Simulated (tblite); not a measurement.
# AlHSeClF (SMILES [F][Al]([Cl])[SeH]): levels of theory compared

Wanted: a comparison of 3 runs (GFN1-xTB, GFN2-xTB, IPEA1-xTB) of AlHSeClF. 

The calculation is run with tblite 0.8.0.

### Step 1. The molecule

AlHSeClF: 5 atoms, total charge 0, spin state singlet. As SMILES, `[F][Al]([Cl])[SeH]`. The Se4–H5 distance was set to 2.647 Å, away from the relaxed value. At this shape the atoms don't form one bonded unit as the SMILES string has it.

Bond lengths: F1–Al2 1.639 Å, Al2–Cl3 2.075 Å, Al2–Se4 2.288 Å. Angles: F1–Al2–Cl3 119.3°, F1–Al2–Se4 120.1°, Cl3–Al2–Se4 120.6°.

### Step 2. Energy and gradient at GFN1-xTB (run 1)

Contents of job.py:

```python
# GFN1-xTB energy and gradient with ASE
import json
import numpy as np
from ase import Atoms
from ase.units import Bohr
from tblite.ase import TBLite
from ase.units import kcal, mol as mol_
from ase.units import Debye

molecule = Atoms(["F", "Al", "Cl", "Se", "H"], positions=Bohr * np.array([
    [0.346324, -1.874873, 1.747163],
    [2.774623, -0.568316, 0.335160],
    [6.395905, -1.755820, 1.257346],
    [2.158950, 2.529323, -2.617537],
    [-2.787535, 2.169784, -1.963425],
]))
start = molecule.get_positions()

molecule.calc = TBLite(method="GFN1-xTB", accuracy=0.1)
print(f"E: {molecule.get_potential_energy() / (kcal / mol_):.6f} kcal/mol")
print(f"Dipole: {np.linalg.norm(molecule.get_dipole_moment()) / Debye:.4f} D")
for a, q in zip(molecule, molecule.get_charges()):
    print(f"{a.symbol}{a.index + 1} {q:+.4f}")
print("Forces (eV/angstrom):")
for a, F in zip(molecule, molecule.get_forces()):
    print(f"{a.symbol:<2} {F[0]:11.6f} {F[1]:11.6f} {F[2]:11.6f}")
json.dump(dict(energy=molecule.get_potential_energy(), forces=molecule.get_forces().tolist(), dipole=molecule.get_dipole_moment().tolist(), charges=molecule.get_charges().tolist(),
               symbols=molecule.get_chemical_symbols(), start=start.tolist(), final=molecule.positions.tolist()), open("results.json", "w"))
```

Started as:

```console
$ python job.py
```

The program printed:

```text
------------------------------------------------------------
  cycle        total energy    energy error   density error
------------------------------------------------------------
      1     -14.54285588447  -1.4566791E+01   4.3724023E-01
      2     -14.44100163326   1.0185425E-01   4.6356432E-01
      3     -14.58988405663  -1.4888242E-01   2.3855018E-01
      4     -14.64002452454  -5.0140468E-02   5.6568022E-02
      5     -14.64322121811  -3.1966936E-03   3.0004307E-02
      6     -14.64371029045  -4.8907234E-04   6.6856416E-03
      7     -14.64378482056  -7.4530103E-05   4.1692357E-04
      8     -14.64378465703   1.6352465E-07   5.2430447E-04
      9     -14.64378497356  -3.1652509E-07   2.3580085E-04
     10     -14.64378506843  -9.4873510E-08   9.9703380E-06
     11     -14.64378506860  -1.6457413E-10   2.7317382E-07
------------------------------------------------------------

 total:                                   0.004 sec
E: -9189.113864 kcal/mol
Dipole: 2.1055 D
F1 -0.3541
Al2 +0.4007
Cl3 -0.1608
Se4 +0.0523
H5 +0.0620
Forces (eV/angstrom):
F     0.022447   -0.075534    0.071538
Al   -0.102040    0.801411   -0.767439
Cl   -0.108471   -0.088309    0.091983
Se   -2.012166   -0.711396    0.811743
H     2.200231    0.073828   -0.207824
```

Wall time 0.2 s (1 thread of Intel Xeon at 2.70GHz, shared host).

### Step 3. Energy and gradient at GFN2-xTB (run 2)

Contents of geom.xyz:

```xyz
5

F      0.183267    -0.992140     0.924559
Al     1.468267    -0.300740     0.177359
Cl     3.384567    -0.929140     0.665359
Se     1.142467     1.338460    -1.385141
H     -1.475100     1.148200    -1.039000
```

Contents of job.py:

```python
"""GFN2-xTB energy and gradient with ASE"""
import json
import numpy as np
from ase.io import read
from tblite.ase import TBLite
from ase.units import kJ, mol as mol_
from ase.units import Debye

molecule = read("geom.xyz")
start = molecule.get_positions()

molecule.calc = TBLite(method="GFN2-xTB", charge=0, accuracy=0.1, verbosity=0)
print(f"Energy: {molecule.get_potential_energy() / (kJ / mol_):.6f} kJ/mol")
print(f"Dipole: {np.linalg.norm(molecule.get_dipole_moment()) / Debye:.4f} D")
print("Charges:", np.round(molecule.get_charges(), 4))
print("Forces (eV/angstrom):")
for a, F in zip(molecule, molecule.get_forces()):
    print(f"{a.symbol:<2} {F[0]:11.6f} {F[1]:11.6f} {F[2]:11.6f}")
json.dump(dict(energy=molecule.get_potential_energy(), forces=molecule.get_forces().tolist(), dipole=molecule.get_dipole_moment().tolist(), charges=molecule.get_charges().tolist(),
               symbols=molecule.get_chemical_symbols(), start=start.tolist(), final=molecule.positions.tolist()), open("results.json", "w"))
```

Started as:

```console
$ python job.py
```

The program printed:

```text
Energy: -37127.493239 kJ/mol
Dipole: 0.9399 D
Charges: [-0.2546  0.3985 -0.1495 -0.0573  0.063 ]
Forces (eV/angstrom):
F    -0.223538   -0.150316    0.158976
Al    0.820680    0.076425   -0.124596
Cl   -0.706645    0.208793   -0.157826
Se   -1.674017   -0.210713    0.307329
H     1.783520    0.075812   -0.183883
```

It took 0.61 s on 1 thread of Intel Xeon at 2.70GHz, shared host.

### Step 4. Energy and gradient at IPEA1-xTB (run 3)

Contents of calc.py:

```python
import json
import numpy as np
from ase import Atoms
from tblite.ase import TBLite
from ase.units import Debye

system = Atoms(
    symbols=["F", "Al", "Cl", "Se", "H"],
    positions=[
        [0.183267, -0.992140, 0.924559],
        [1.468267, -0.300740, 0.177359],
        [3.384567, -0.929140, 0.665359],
        [1.142467, 1.338460, -1.385141],
        [-1.475100, 1.148200, -1.039000],
    ],
)
start = system.get_positions()

system.calc = TBLite(
    method="IPEA1-xTB",
    multiplicity=1,
    accuracy=0.1,
    spin_polarization=1.0,
    verbosity=0,
)
print(f"Potential energy: {system.get_potential_energy():.6f} eV")
print(f"Dipole: {np.linalg.norm(system.get_dipole_moment()) / Debye:.4f} D")
print("Charges:", np.round(system.get_charges(), 4))
print("Forces (eV/angstrom):")
for a, F in zip(system, system.get_forces()):
    print(f"{a.symbol:<2} {F[0]:11.6f} {F[1]:11.6f} {F[2]:11.6f}")
json.dump(dict(energy=system.get_potential_energy(), forces=system.get_forces().tolist(), dipole=system.get_dipole_moment().tolist(), charges=system.get_charges().tolist(),
               symbols=system.get_chemical_symbols(), start=start.tolist(), final=system.positions.tolist()), open("results.json", "w"))
```

Started as:

```console
$ python calc.py
```

The program printed:

```text
Potential energy: -415.101729 eV
Dipole: 2.1454 D
Charges: [-0.2969  0.302  -0.1462  0.0029  0.1382]
Forces (eV/angstrom):
F     0.161205   -0.057205    0.045243
Al    0.470195    1.025596   -1.019348
Cl   -1.019337    0.198185   -0.128194
Se   -2.130303   -1.222918    1.312974
H     2.518240    0.056342   -0.210675
```

It took 0.22 s on 1 thread of Intel Xeon at 2.70GHz, shared host.

### Step 5. The series

```
run      level  spin polarization  energy (Eh)  dipole moment (D)  largest force (eV/Å)  wall time
  1   GFN1-xTB                  –   -14.643785               2.11                 2.283      0.2 s
  2   GFN2-xTB                  –   -14.141115               0.94                 1.795     0.61 s
  3  IPEA1-xTB                  1   -15.254707               2.15                 2.785     0.22 s
```

### Step 6. Summary of results

```
                       quantity         value
            run 3: total energy  -15.25471 Eh
           run 3: dipole moment        2.15 D
run 3: largest force on an atom    2.785 eV/Å
```

The dipole moment runs from 0.94 D (GFN2-xTB) to 2.15 D (IPEA1-xTB). All runs together took 1 s, the longest 0.61 s.
